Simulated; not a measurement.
# FeSi (Pm-3m): magnetic orders compared

Aim: at the geometry relaxed with parallel moments, start FeSi (Pm-3m) in several magnetic orders and compare their energies.

Method: DFT PBE, scalar-relativistic, plane waves, PAW.

## (1) The starting structure

Symmetry: Pm-3m, No. 221, cubic system. Conventional cell: a = 2.759 Å, b = 2.759 Å, c = 2.759 Å, α = 90.00°, β = 90.00°, γ = 90.00°. Around Fe (site symmetry m-3m) lie 8 Si at 2.39 Å. Si (site symmetry m-3m) is surrounded by 8 Fe at 2.39 Å.

Structure file:

```cif
data_structure
_symmetry_space_group_name_H-M 'Pm-3m'
_symmetry_Int_Tables_number 221
_cell_length_a 2.7590
_cell_length_b 2.7590
_cell_length_c 2.7590
_cell_angle_alpha 90.000
_cell_angle_beta 90.000
_cell_angle_gamma 90.000
_cell_volume 21.00
loop_
_atom_site_label
_atom_site_type_symbol
_atom_site_symmetry_multiplicity
_atom_site_Wyckoff_symbol
_atom_site_fract_x
_atom_site_fract_y
_atom_site_fract_z
_atom_site_occupancy
Fe1 Fe 1 a 0.00000 0.00000 0.00000 1
Si1 Si 1 b 0.50000 0.50000 0.50000 1
```

This cell comes from an earlier session at PBE: 10.501 Å³/atom at -0.02 GPa, on a 16×16×16 mesh.

## (2) Ferromagnetic, larger cell

File input.yaml:

```yaml
crystal:
  lattice:
    - [0.0, 2.7590005581, 2.7590005581]
    - [2.7590005581, 0.0, 2.7590005581]
    - [2.7590005581, 2.7590005581, 0.0]
  atoms:
    - { symbol: Fe, position: [0.0, 0.0, 0.0], spin: 2.5 }
    - { symbol: Si, position: [0.25, 0.25, 0.25] }
    - { symbol: Fe, position: [0.5, 0.5, 0.5], spin: 2.5 }
    - { symbol: Si, position: [0.75, 0.75, 0.75] }
basis:
  ecutwfc: 420
  ecutrho_ratio: 4
kpoints:
  mp_grid: { grid: [12, 12, 12] }
hamiltonian:
  xc: pbe
scf:
  occupations: { method: gaussian, width: 0.05 }
  lower_state_search: "off"
output:
  forces: true
  stress: true
  eigenvalues: true
  populations: true
magnetization:
  spin_polarized: true
```

Run with:

```sh
$ dft run input.yaml --threads 1 --pin off --max-ram 2560MiB --backend cpu --events-out ev --progress --plain --runs-dir out
```

The log of the run, shortened:

```text
Warning: RAYON_NUM_THREADS=1 ignored (pool sized by the plan → 1); use --threads N
[...]
Pseudopotentials: kind: paw
Pseudopotential: Fe, paw, valence charge 16, recommended cutoff 420 eV (normal), Fe.paw
Pseudopotential: Si, paw, valence charge 4, recommended cutoff 420 eV (normal), Si.paw
Functional definition: PBE
[...]
Crystal: 4 atoms, lattice volume = 42.003 Å³
Basis set: ecut = 420 eV, 869 PW (Γ), exchange–correlation on 54×54×54 points (8 copies of the dense FFT grid, shifted against one another)
Bands: 27, of which v1, the nominal top of the filled ones, is band 20 counted from 1 (19 counted from 0)
Symmetry: 96 space group operations
Space group: Pm-3m (ITA 221), of the structure as read, at distance tolerance 3.5e-5 Å
Magnetic group: BNS 221.92 (UNI 1594), of the structure as read, at distance tolerance 3.5e-5 Å
k-points: 72 of 1728
[...]
Starting moments: Σ|m| = 5 μB on 2 of 4 sites
[...]
SCF iter   1: F=—  HF=-10233.632919 eV  |F-HF|=—  |Δ(HF+E_count)|=         —  Δρ=1.03e-1 (↑8.08e-2 ↓1.03e-1)  dr2=1.70e0  dr2_m=3.06e0  M=2.209 μB ∫|m|=2.843 μB  β_m=0.30  ethr=3.10e-3  ⟨swp⟩=5.6  Hψ=15743  notcnv=0
[...]
spin=Collinear: Kerker preconditioning applied to the charge; magnetization (m = ρ↑ − ρ↓) channel mixes plain (no charge-response kernel on spin).
[...]
spin-set hold released at iteration 11 (site moments contracting): the magnetisation degrees of freedom join the quasi-Newton model from the next iteration; the mixer history was flushed
[...]
SCF iter  22: F=-10234.529169 eV  HF=-10234.529169 eV  |F-HF|=0.00e0  |Δ(HF+E_count)|=  5.09e-11  Δρ=3.66e-8 (↑2.69e-8 ↓3.66e-8)  dr2=1.19e-12  dr2_m=1.93e-14  M=0.000 μB ∫|m|=0.000 μB  ethr=1.00e-12  ⟨swp⟩=1.0  Hψ=8668  notcnv=0
WARN: the starting moments were not kept: the SCF closed with an absolute magnetisation of 4.4e-7 μB, where they sum to 5 μB in size (2 sites). That is at most 0.1 of that sum. Measured as dr2_m measures the in/out step, that magnetisation stands 9.4e-14 eV from none, at or under the [...]
SCF converged after 22 iterations
Magnetization: 0.0000 μB (20.0000 up, 20.0000 down)
Absolute magnetization: 0.0000 μB (∫|ρ↑−ρ↓|, with the PAW one-centre terms)
Spin contamination: 0.0000 ħ² per cell (⟨S²⟩ above its minimum at these occupations)
Per-site moments (μB) at R_I (Å): [(1.3919500436833922e-7, 0.9856128861026431), (9.534766955325308e-9, 0.9856128861026431), (1.391950046990987e-7, 0.9856128861026431), (9.534766864114203e-9, 0.9856128861026431)]
Free energy (F): -10234.529169 eV
[...]
E sigma→0 (E₀):  -10234.528391 eV
Entropy (-TS):   -0.001555 eV (-0.389 meV/atom)
Fermi energy:    18.360317 eV
[...]
--- Forces (eV/Å), atoms counted from 1 ---
  atom   1  Fe     0.00000000    -0.00000000    -0.00000000
  atom   2  Si     0.00000000     0.00000000     0.00000000
  atom   3  Fe     0.00000000    -0.00000000    -0.00000000
  atom   4  Si     0.00000000     0.00000000    -0.00000000
[...]
--- Stress (GPa, compression-positive) ---
       -0.080771      -0.000000       0.000000
       -0.000000      -0.080771      -0.000000
       -0.000000       0.000000      -0.080771
  P = ⅓ Tr σ = -0.0808 GPa (-0.808 kbar)
--- Band table (eV; the first three rows and the last of 144) ---
[... band rows left out ...]
[...]
--- Löwdin populations: 4 sites ---
  site symbol       q [e]    m [muB]
     0     Fe     15.8333     0.0000
     1     Si      3.8876    -0.0000
     2     Fe     15.8333     0.0000
     3     Si      3.8876    -0.0000
  spilling = 0.013958 (of n_electrons = 40.000000)
```

Run time: 19 s. Hardware: 1 thread of Arm Neoverse V2, shared host; peak memory 0.4 GiB.

Read off: volume 10.501 Å³/atom, pressure -0.08 GPa, no gap, no moment left.

## (3) Antiferromagnetic, propagation vector (1/2, 1/2, 1/2)

input.yaml: that of step 2 with these lines changed.

```diff
@@ -8,3 +8,3 @@
     - { symbol: Si, position: [0.25, 0.25, 0.25] }
-    - { symbol: Fe, position: [0.5, 0.5, 0.5], spin: 2.5 }
+    - { symbol: Fe, position: [0.5, 0.5, 0.5], spin: -2.5 }
     - { symbol: Si, position: [0.75, 0.75, 0.75] }
```

Run with:

```sh
$ dft run input.yaml --threads 1 --pin off --max-ram 2560MiB --backend cpu --events-out ev --progress --plain --runs-dir out
```

The log of the run, shortened:

```text
Warning: RAYON_NUM_THREADS=1 ignored (pool sized by the plan → 1); use --threads N
[...]
[... 4 set-up lines as earlier in the session ...]
[...]
Crystal: 4 atoms, lattice volume = 42.003 Å³
Basis set: ecut = 420 eV, 869 PW (Γ), exchange–correlation on 54×54×54 points (8 copies of the dense FFT grid, shifted against one another)
Bands: 27, of which v1, the nominal top of the filled ones, is band 20 counted from 1 (19 counted from 0)
Symmetry: 48 space group operations
Space group: Fm-3m (ITA 225), of the structure as read, at distance tolerance 3.5e-5 Å
Magnetic group: BNS 225.121 (UNI 1623), of the structure as read, at distance tolerance 3.5e-5 Å
k-points: 72 of 1728
[...]
Starting moments: Σ|m| = 5 μB on 2 of 4 sites
Starting magnetic order: antiferromagnet; a translation exchanges its spin sublattices: spin-degenerate at every k-point
[...]
WARN: the starting moments were not kept: the SCF closed with an absolute magnetisation of 1.8e-6 μB, where they sum to 5 μB in size (2 sites). That is at most 0.1 of that sum. Measured as dr2_m measures the in/out step, that magnetisation stands 7.4e-13 eV from none, at or under the [...]
Per-site moments (μB) at R_I (Å): [(4.486744868573427e-7, 0.9856128861026431), (-4.6764387624108045e-8, 0.9856128861026431), (2.576000870195208e-7, 0.9856128861026431), (-4.676438777034948e-8, 0.9856128861026431)]
Free energy (F): -10234.529169 eV
[...]
E sigma→0 (E₀):  -10234.528391 eV
Entropy (-TS):   -0.001555 eV (-0.389 meV/atom)
Fermi energy:    18.360317 eV
[...]
--- Forces (eV/Å), atoms counted from 1 ---
  atom   1  Fe    -0.00000000     0.00000000     0.00000000
  atom   2  Si     0.00000000     0.00000000     0.00000000
  atom   3  Fe     0.00000000    -0.00000000    -0.00000000
  atom   4  Si     0.00000000     0.00000000     0.00000000
[...]
--- Stress (GPa, compression-positive) ---
       -0.080774      -0.000000      -0.000000
       -0.000000      -0.080774       0.000000
       -0.000000       0.000000      -0.080774
  P = ⅓ Tr σ = -0.0808 GPa (-0.808 kbar)
--- Band table (eV; the first three rows and the last of 144) ---
[... band rows left out ...]
[...]
--- Löwdin populations: 4 sites ---
  site symbol       q [e]    m [muB]
     0     Fe     15.8333     0.0000
     1     Si      3.8876    -0.0000
     2     Fe     15.8333     0.0000
     3     Si      3.8876    -0.0000
  spilling = 0.013958 (of n_electrons = 40.000000)
```

It took 18 s on 1 thread of Arm Neoverse V2, shared host; peak memory 0.41 GiB.

This gives: volume 10.501 Å³/atom, pressure -0.08 GPa, a metal on this mesh, no moment left.

In this order, neighbours among magnetic atoms: 0 of 6 parallel, 12 of 12 parallel (shell by shell, nearest first).

## (4) Ferromagnetic, larger cell

File input.yaml:

```yaml
crystal:
  lattice:
    - [0.0, 2.7590005581, 2.7590005581]
    - [0.0, -2.7590005581, 2.7590005581]
    - [2.7590005581, 0.0, 0.0]
  atoms:
    - { symbol: Fe, position: [0.0, 0.0, 0.0], spin: 2.5 }
    - { symbol: Si, position: [0.5, 0.0, 0.5] }
    - { symbol: Fe, position: [0.5, 0.5, 0.0], spin: 2.5 }
    - { symbol: Si, position: [1.0, 0.5, 0.5] }
basis:
  ecutwfc: 420
  ecutrho_ratio: 4
kpoints:
  mp_grid: { grid: [10, 10, 12] }
hamiltonian:
  xc: pbe
scf:
  occupations: { method: gaussian, width: 0.05 }
  lower_state_search: "off"
output:
  forces: true
  stress: true
  eigenvalues: true
  populations: true
magnetization:
  spin_polarized: true
```

Run with:

```sh
$ dft run input.yaml --threads 1 --pin off --max-ram 2560MiB --backend cpu --events-out ev --progress --plain --runs-dir out
```

The log of the run, shortened:

```text
Warning: RAYON_NUM_THREADS=1 ignored (pool sized by the plan → 1); use --threads N
[...]
[... 4 set-up lines as earlier in the session ...]
[...]
Crystal: 4 atoms, lattice volume = 42.003 Å³
Basis set: ecut = 420 eV, 825 PW (Γ), exchange–correlation on 54×54×40 points (8 copies of the dense FFT grid, shifted against one another)
Bands: 27, of which v1, the nominal top of the filled ones, is band 20 counted from 1 (19 counted from 0)
Symmetry: 32 space group operations
[... 1 set-up line as earlier in the session ...]
Magnetic group: BNS 221.92 (UNI 1594), of the structure as read, at distance tolerance 3.5e-5 Å
k-points: 147 of 1200
[...]
Starting moments: Σ|m| = 5 μB on 2 of 4 sites
[...]
WARN: the starting moments were not kept: the SCF closed with an absolute magnetisation of 4.0e-6 μB, where they sum to 5 μB in size (2 sites). That is at most 0.1 of that sum. Measured as dr2_m measures the in/out step, that magnetisation stands 7.5e-12 eV from none, at or under the [...]
Per-site moments (μB) at R_I (Å): [(-1.2419458265024273e-6, 0.9856128861026431), (2.6577552516541765e-7, 0.9856128861026431), (-1.2419458263808196e-6, 0.9856128861026431), (2.6577552523793257e-7, 0.9856128861026431)]
Free energy (F): -10234.528357 eV
[...]
E sigma→0 (E₀):  -10234.527965 eV
Entropy (-TS):   -0.000784 eV (-0.196 meV/atom)
Fermi energy:    18.324484 eV
[...]
--- Forces (eV/Å), atoms counted from 1 ---
  atom   1  Fe     0.00000000    -0.00000000     0.00000000
  atom   2  Si     0.00000000     0.00000000    -0.00000000
  atom   3  Fe     0.00000000    -0.00000000    -0.00000000
  atom   4  Si     0.00000000     0.00000000     0.00000000
[...]
--- Stress (GPa, compression-positive) ---
       -0.162614       0.000000      -0.000000
        0.000000       0.038763       0.000000
        0.000000      -0.000000       0.038763
  P = ⅓ Tr σ = -0.0284 GPa (-0.284 kbar)
--- Band table (eV; the first three rows and the last of 294) ---
[... band rows left out ...]
[...]
--- Löwdin populations: 4 sites ---
  site symbol       q [e]    m [muB]
     0     Fe     15.8305    -0.0000
     1     Si      3.8888     0.0000
     2     Fe     15.8305    -0.0000
     3     Si      3.8888     0.0000
  spilling = 0.014033 (of n_electrons = 40.000000)
```

Wall time 37 s (1 thread of Arm Neoverse V2, shared host); peak memory 0.48 GiB.

Result: volume 10.501 Å³/atom, pressure -0.03 GPa, metallic, no moment left.

## (5) Antiferromagnetic, propagation vector (0, 1/2, 1/2)

input.yaml: that of step 4 with these lines changed.

```diff
@@ -8,3 +8,3 @@
     - { symbol: Si, position: [0.5, 0.0, 0.5] }
-    - { symbol: Fe, position: [0.5, 0.5, 0.0], spin: 2.5 }
+    - { symbol: Fe, position: [0.5, 0.5, 0.0], spin: -2.5 }
     - { symbol: Si, position: [1.0, 0.5, 0.5] }
```

Run with:

```sh
$ dft run input.yaml --threads 1 --pin off --max-ram 2560MiB --backend cpu --events-out ev --progress --plain --runs-dir out
```

The log of the run, shortened:

```text
Warning: RAYON_NUM_THREADS=1 ignored (pool sized by the plan → 1); use --threads N
[...]
[... 4 set-up lines as earlier in the session ...]
[...]
Crystal: 4 atoms, lattice volume = 42.003 Å³
Basis set: ecut = 420 eV, 825 PW (Γ), exchange–correlation on 54×54×40 points (8 copies of the dense FFT grid, shifted against one another)
Bands: 27, of which v1, the nominal top of the filled ones, is band 20 counted from 1 (19 counted from 0)
Symmetry: 16 space group operations
Space group: P4/mmm (ITA 123), of the structure as read, at distance tolerance 3.5e-5 Å
Magnetic group: BNS 123.349 (UNI 1009), of the structure as read, at distance tolerance 3.5e-5 Å
k-points: 147 of 1200
[...]
Starting moments: Σ|m| = 5 μB on 2 of 4 sites
Starting magnetic order: antiferromagnet; a translation exchanges its spin sublattices: spin-degenerate at every k-point
[...]
WARN: the starting moments were not kept: the SCF closed with an absolute magnetisation of 1.3e-5 μB, where they sum to 5 μB in size (2 sites). That is at most 0.1 of that sum. Measured as dr2_m measures the in/out step, that magnetisation stands 1.5e-10 eV from none, at or under the [...]
Per-site moments (μB) at R_I (Å): [(6.1594325842599e-6, 0.9856128861026431), (-7.745817901249399e-8, 0.9856128861026431), (-5.737704949032337e-6, 0.9856128861026431), (-7.74581790670797e-8, 0.9856128861026431)]
Free energy (F): -10234.528357 eV
[...]
E sigma→0 (E₀):  -10234.527965 eV
Entropy (-TS):   -0.000785 eV (-0.196 meV/atom)
Fermi energy:    18.324447 eV
[...]
--- Forces (eV/Å), atoms counted from 1 ---
  atom   1  Fe     0.00000000    -0.00000000     0.00000000
  atom   2  Si     0.00000000     0.00000000     0.00000000
  atom   3  Fe     0.00000000     0.00000000    -0.00000000
  atom   4  Si     0.00000000     0.00000000    -0.00000000
[...]
--- Stress (GPa, compression-positive) ---
       -0.162192       0.000000       0.000000
        0.000000       0.039145      -0.000000
       -0.000000      -0.000000       0.039145
  P = ⅓ Tr σ = -0.0280 GPa (-0.280 kbar)
--- Band table (eV; the first three rows and the last of 294) ---
[... band rows left out ...]
[...]
--- Löwdin populations: 4 sites ---
  site symbol       q [e]    m [muB]
     0     Fe     15.8305     0.0000
     1     Si      3.8888    -0.0000
     2     Fe     15.8305    -0.0000
     3     Si      3.8888    -0.0000
  spilling = 0.014033 (of n_electrons = 40.000000)
```

It took 40 s on 1 thread of Arm Neoverse V2, shared host; peak memory 0.49 GiB.

This gives: volume 10.501 Å³/atom, pressure -0.03 GPa, no gap, no moment left.

In this order, neighbours among magnetic atoms: 2 of 6 parallel, 4 of 12 parallel (shell by shell, nearest first).

(Continued in part 2 of 2.)
